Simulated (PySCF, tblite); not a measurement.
# C₄H₉ClGeSi: geometry, infrared bands and NMR shifts

What infrared bands and NMR shifts should C₄H₉ClGeSi (`ClC1=C[SiH2][GeH2][CH2]C1`) show?

Programs: tblite 0.8.0 and PySCF 2.14.0, with density-fitted response routines of our own. Each step states its level of theory. These are calculated values for one molecule in the gas phase, unless marked as measured. Atoms count from 0, in the outputs and in this text.

**1. Starting geometry**

16 atoms, charge 0, multiplicity 1; geometry from: force field or distance geometry start.

Bonds of the start (Å): Cl0–C1 1.77, C1–C2 1.35, C2–Si3 1.87, Si3–Ge4 2.34, Ge4–C5 1.97, C5–C6 1.51, C6–C1 1.48, C2–H7 1.07, Si3–H8 1.46, Si3–H9 1.45, Ge4–H10 1.53, Ge4–H11 1.54, C5–H12 1.09, C5–H13 1.10, C6–H14 1.13, C6–H15 1.12.

**2. Optimising the geometry with GFN2-xTB**

Job settings and geometry (Å):

```
{"job": {"kind": "relax", "xc": "GFN2-xTB", "basis": "xTB"}, "charge": 0, "multiplicity": 1}
Cl    -0.564500    -3.209700    -0.472800
C     -0.005100    -1.579700    -0.090200
C      1.214500    -1.245800    -0.565300
Si     1.744200     0.494800    -0.125400
Ge    -0.219500     1.757800    -0.267500
C     -1.606200     0.378400     0.003200
C     -0.827600    -0.680600     0.753600
H      1.818900    -1.894000    -1.162900
H      2.281900     0.493200     1.231500
H      2.738000     0.970300    -1.072000
H     -0.344600     2.770200     0.875000
H     -0.341500     2.358100    -1.678500
H     -1.946300    -0.053600    -0.941800
H     -2.412100     0.811000     0.606600
H     -0.072600    -0.136400     1.400700
H     -1.464900    -1.225000     1.494200
```

On the command line:

```sh
OMP_NUM_THREADS=1 python probes_run.py task.json out
```

One launch serves the whole session: the jobs run in the order shown.

The log of the run:

```text
step      E/eV     max force
  0    -579.99065    2.167
  1    -580.10032    1.253
  2    -580.15564    0.600
  3    -580.22176    0.680
  4    -580.29629    0.820
  5    -580.33362    0.454
  6    -580.36907    0.499
  7    -580.39476    0.478
  8    -580.42145    0.395
  9    -580.43813    0.309
 10    -580.44903    0.228
 11    -580.45646    0.252
 12    -580.46312    0.206
 13    -580.46978    0.227
 14    -580.47506    0.150
 15    -580.47845    0.140
 16    -580.48120    0.150
 17    -580.48431    0.145
 18    -580.48760    0.143
 19    -580.49026    0.134
 20    -580.49228    0.125
 21    -580.49432    0.134
 22    -580.49657    0.156
 23    -580.49830    0.119
 24    -580.49922    0.063
 25    -580.49977    0.057
 26    -580.50039    0.066
 27    -580.50120    0.098
 28    -580.50201    0.093
 29    -580.50265    0.059
 30    -580.50320    0.054
 31    -580.50381    0.065
 32    -580.50453    0.087
 33    -580.50530    0.079
 34    -580.50603    0.062
 35    -580.50665    0.054
 36    -580.50709    0.049
 37    -580.50739    0.055
 38    -580.50767    0.049
 39    -580.50800    0.055
 40    -580.50836    0.050
 41    -580.50866    0.042
 42    -580.50885    0.032
 43    -580.50898    0.027
 44    -580.50908    0.023
 45    -580.50917    0.022
 46    -580.50923    0.018
 47    -580.50929    0.016
 48    -580.50935    0.020
 49    -580.50942    0.019
 50    -580.50948    0.019
 51    -580.50952    0.014
 52    -580.50956    0.015
 53    -580.50960    0.017
 54    -580.50965    0.021
 55    -580.50969    0.015
 56    -580.50972    0.014
 57    -580.50976    0.015
 58    -580.50981    0.022
 59    -580.50990    0.029
 60    -580.51002    0.030
 61    -580.51017    0.032
 62    -580.51032    0.034
 63    -580.51047    0.035
 64    -580.51062    0.035
 65    -580.51077    0.035
 66    -580.51092    0.033
 67    -580.51108    0.033
 68    -580.51125    0.037
 69    -580.51145    0.038
 70    -580.51163    0.031
 71    -580.51180    0.029
 72    -580.51196    0.031
 73    -580.51213    0.037
 74    -580.51232    0.038
 75    -580.51255    0.038
 76    -580.51277    0.043
 77    -580.51293    0.036
 78    -580.51300    0.020
 79    -580.51304    0.014
 80    -580.51307    0.015
 81    -580.51312    0.025
 82    -580.51318    0.027
 83    -580.51322    0.014
 84    -580.51325    0.011
 85    -580.51326    0.014
 86    -580.51329    0.022
 87    -580.51334    0.027
 88    -580.51338    0.017
 89    -580.51340    0.008
```

The steps of the relaxation: (not every step is listed)

```csv
step,energy from step 0 (eV),largest force (eV/Å)
0,0.0000,2.1673
1,-0.1097,1.2532
2,-0.1650,0.6004
3,-0.2311,0.6800
4,-0.3056,0.8204
5,-0.3430,0.4539
6,-0.3784,0.4993
7,-0.4041,0.4783
8,-0.4308,0.3954
15,-0.4878,0.1400
22,-0.5059,0.1561
29,-0.5120,0.0594
36,-0.5164,0.0493
43,-0.5183,0.0270
50,-0.5188,0.0188
57,-0.5191,0.0149
64,-0.5200,0.0352
71,-0.5212,0.0288
78,-0.5224,0.0201
84,-0.5226,0.0110
85,-0.5226,0.0142
86,-0.5226,0.0222
87,-0.5227,0.0266
88,-0.5227,0.0166
89,-0.5228,0.0081
```

Distances of close pairs at the start and the end, largest changes first:

```csv
bond,before (Å),after (Å),change (Å)
C6–H14,1.134,1.095,-0.038
Ge4–H11,1.538,1.511,-0.027
C6–H15,1.118,1.092,-0.027
C1–C2,1.351,1.327,-0.024
C5–C6,1.514,1.536,+0.023
Ge4–H10,1.532,1.513,-0.019
Cl0–C1,1.765,1.747,-0.018
C1–C6,1.482,1.499,+0.017
```

The next job starts from the end point, and lists it.

**3. Vibrational analysis with GFN2-xTB**

Job settings and geometry (Å):

```
{"job": {"kind": "ir", "xc": "GFN2-xTB", "basis": "xTB"}, "charge": 0, "multiplicity": 1}
Cl    -0.496420    -3.231281    -0.279356
C      0.040657    -1.596626     0.025033
C      1.219152    -1.199029    -0.437043
Si     1.859652     0.560021    -0.257121
Ge    -0.127264     1.799273    -0.256106
C     -1.508869     0.389539    -0.022383
C     -0.938050    -0.772019     0.805122
H      1.818193    -1.908915    -0.989856
H      2.600786     0.704875     1.001517
H      2.757440     0.844188    -1.377986
H     -0.304722     2.769493     0.891203
H     -0.506410     2.640789    -1.452268
H     -1.844426     0.010612    -0.988609
H     -2.389722     0.782696     0.485658
H     -0.437035    -0.369382     1.692011
H     -1.750561    -1.415289     1.148773
```

The log of the run:

```text
mode    cm-1     km/mol
  1      38.4      0.70
  2     126.8      0.57
  3     156.0      0.61
  4     193.2      2.39
  5     273.7      3.24
  6     296.4     13.21
  7     321.1     25.99
  8     370.7      2.96
  9     376.9     11.04
 10     439.7      6.64
 11     513.6     13.71
 12     543.4     17.75
 13     561.1     28.78
 14     583.6    209.74
 15     596.7    197.28
 16     650.0     77.09
 17     697.4    152.76
 18     770.0    252.84
 19     789.2     49.10
 20     791.6    134.04
 21     816.6     40.28
 22     868.8    212.33
 23     932.9      8.95
 24     974.3     33.08
 25    1058.9      8.34
 26    1116.1      8.99
 27    1175.6      4.10
 28    1240.6     42.19
 29    1260.8      2.04
 30    1325.0     10.68
 31    1461.7      3.26
 32    1475.4      6.90
 33    1643.9    162.01
 34    1881.1    418.10
 35    1950.0    508.78
 36    2206.7    297.65
 37    2241.1    298.67
 38    2923.0     20.44
 39    2964.1     44.51
 40    2976.4     19.92
 41    2983.0     34.03
 42    3058.1     14.73
```

The strongest bands and the atoms that carry them (share of the mass-weighted mode):

```csv
cm⁻¹,km/mol,atoms
584,209.7,H10 53 %
597,197.3,"H11 29 %, C5 16 %, H9 14 %, H8 13 %"
770,252.8,"H8 42 %, H9 38 %"
869,212.3,"H10 47 %, H11 47 %"
1881,418.1,"H10 57 %, H11 42 %"
1950,508.8,"H11 56 %, H10 42 %"
2207,297.6,H8 97 %
2241,298.7,H9 97 %
```

**4. Shielding tensors: PBE0/pcSseg-1**

Same as in step 3 but for these lines:

```diff
@@ -1,2 +1,2 @@
-{"job": {"kind": "ir", "xc": "GFN2-xTB", "basis": "xTB"}, "charge": 0, "multiplicity": 1}
+{"job": {"kind": "nmr", "xc": "PBE0", "basis": "pcSseg-1"}, "charge": 0, "multiplicity": 1}
 Cl    -0.496420    -3.231281    -0.279356
```

With the program's defaults for keys left out, this is: GIAO PBE0/pcSseg-1 NMR shielding, non-relativistic, gas phase.

The log of the run:

```text
coarse grid: 63112 points
cycle   1  E = -2983.4508432832  dE =  7.534e-02  |g| = 9.097e-01  |ddm| = 3.864e+00
cycle   2  E = -2983.4074562608  dE =  4.339e-02  |g| = 9.604e-01  |ddm| = 9.975e-01
cycle   3  E = -2983.5200688336  dE = -1.126e-01  |g| = 1.587e-01  |ddm| = 6.941e-01
cycle   4  E = -2983.5250914921  dE = -5.023e-03  |g| = 7.657e-02  |ddm| = 2.016e-01
cycle   5  E = -2983.5264034740  dE = -1.312e-03  |g| = 1.236e-02  |ddm| = 7.439e-02
cycle   6  E = -2983.5264414148  dE = -3.794e-05  |g| = 3.238e-03  |ddm| = 1.522e-02
cycle   7  E = -2983.5264436330  dE = -2.218e-06  |g| = 9.710e-04  |ddm| = 4.058e-03
final grid: 129896 points
cycle   8  E = -2983.5265058075  dE =  2.456e-11  |g| = 1.212e-03  |ddm| = 3.587e-03
cycle   9  E = -2983.5265055609  dE =  2.466e-07  |g| = 1.634e-03  |ddm| = 2.966e-03
cycle  10  E = -2983.5265061282  dE = -5.673e-07  |g| = 1.205e-04  |ddm| = 1.658e-03
cycle  11  E = -2983.5265061317  dE = -3.446e-09  |g| = 3.459e-05  |ddm| = 1.619e-04
cycle  12  E = -2983.5265061319  dE = -2.392e-10  |g| = 7.744e-06  |ddm| = 3.834e-05
converged SCF energy = -2983.5265061319

GIAO shielding tensors (ppm)
atom      isotropic    diamagn.    paramagn.     s11        s22        s33       span
  0 Cl     584.183    1145.701    -561.518    379.369    409.551    963.628    584.259
  1 C       19.918     254.400    -234.482   -100.457     56.560    103.651    204.108
  2 C       67.230     257.358    -190.128    -33.277     73.698    161.270    194.547
  3 Si     439.865     879.789    -439.924    421.372    427.045    471.179     49.807
  4 Ge    1606.898    2757.152   -1150.255   1527.966   1589.274   1703.453    175.487
  5 C      175.491     250.046     -74.555    158.351    178.198    189.923     31.572
  6 C      146.942     247.695    -100.753    130.799    145.909    164.118     33.319
  7 H       25.571      29.806      -4.235     22.195     25.484     29.033      6.838
  8 H       27.366      27.650      -0.284     23.850     24.511     33.737      9.887
  9 H       27.462      27.819      -0.357     23.567     25.088     33.731     10.164
 10 H       28.073      29.651      -1.579     21.555     22.406     40.256     18.700
 11 H       27.996      29.274      -1.277     21.153     22.162     40.674     19.521
 12 H       30.714      30.968      -0.254     25.461     29.365     37.315     11.855
 13 H       30.378      30.543      -0.166     24.049     28.388     38.696     14.647
 14 H       29.450      30.970      -1.520     26.021     28.474     33.856      7.835
 15 H       28.898      30.128      -1.229     23.015     29.173     34.507     11.492
```

It took 44 s on 1 thread of Arm Neoverse V1, shared host; peak memory 1 GiB.

The references, computed at this level on geometries of the same kind, shield at (ppm): ¹H TMS 31.72, ¹³C TMS 186.9, ²⁹Si TMS 349.2, ⁷³Ge GeMe4 1331, ³⁵Cl HCl 950. Their shielding less the atom's gives the shift. The references are single molecules in the gas phase. Atoms listed in one row are averaged.

```csv
atoms,environment,σ (ppm),δ (ppm)
C1,fully substituted alkene carbon,19.9,167.0
C2,alkene CH,67.2,119.7
C6,allylic sp3 CH2,146.9,40.0
C5,sp3 CH2 bonded to Ge,175.5,11.4
H7,hydrogen on an alkene CH,25.57,6.15
"H8, H9","hydrogen on a silicon bonded to C, Ge, in a 6-membered ring",27.41,4.30
"H10, H11","hydrogen on a germanium bonded to C, Si, in a 6-membered ring",28.03,3.68
"H14, H15",hydrogen on an allylic sp3 CH2,29.17,2.54
"H12, H13",hydrogen on an sp3 CH2 bonded to Ge,30.55,1.17
Cl0,chlorine bonded to C,584,366
Si3,"silicon bonded to C, Ge, 2 H, in a 6-membered ring",439.9,-90.7
Ge4,"germanium bonded to C, Si, 2 H, in a 6-membered ring",1607,-276
```

The run also stored atomic charges by several schemes (e):

```csv
atoms,Mulliken,IAO,Hirshfeld,ESP fit
Cl0,-0.08,-0.05,-0.04,-0.08
C1,-0.24,0.03,0.04,-0.13
C2,-0.27,-0.46,-0.17,-0.21
Si3,0.58,0.48,0.25,0.29
Ge4,-0.03,0.32,0.23,0.12
C5,-0.44,-0.48,-0.15,-0.23
C6,-0.14,-0.27,-0.08,0.03
```

Mayer bond orders: Cl0–C1 1.07, C1–C2 1.84, C2–Si3 0.88, Si3–Ge4 0.89, Ge4–C5 0.93, C5–C6 1.01, C6–C1 1.00.

Ring of atoms C1, C2, Si3, Ge4, C5, C6: NICS(0) -1.9, NICS(1) -2.9, NICS(1)zz 2.2 ppm (means of both faces).

**5. Results**

| quantity | value |
| --- | --- |
| strongest single infrared mode (GFN2-xTB) | 1950 cm⁻¹, 509 km/mol |
| zero-point energy (GFN2-xTB) | 68.1 kcal/mol |
| ¹³C shifts against TMS (PBE0/pcSseg-1) | 167.0, 119.7, 40.0, 11.4 ppm |
| ¹H shifts against TMS (PBE0/pcSseg-1, means over atoms taken as alike) | 6.15, 4.30, 3.68, 2.54, 1.17 ppm |
| ³⁵Cl shifts against HCl (PBE0/pcSseg-1) | 366 ppm |
| ²⁹Si shifts against TMS (PBE0/pcSseg-1) | -90.7 ppm |
| ⁷³Ge shifts against GeMe4 (PBE0/pcSseg-1) | -276 ppm |

In words: The optimisation took 89 steps and gained 0.523 eV; among the close pairs (by a distance rule), C6–H14 changed most, from 1.134 to 1.095 Å. No mode is imaginary among the 42: a minimum at this level. The strongest single mode, at 1950 cm⁻¹, moves mainly H11 and H10. Unscaled tight-binding wavenumbers are off by several per cent, some by more. Its intensities can rank the bands wrongly. The most deshielded hydrogen is H7 (hydrogen on an alkene CH), at 6.15 ppm: a vinylic proton, deshielded by the sp2 carbon and the C=C anisotropy. At PBE0/pcSseg-1: The widest tensor belongs to Cl0: span 584 ppm, with a paramagnetic part of -562 ppm. Spin-orbit coupling is left out, which matters for shieldings and couplings at and beside the heavy atoms.
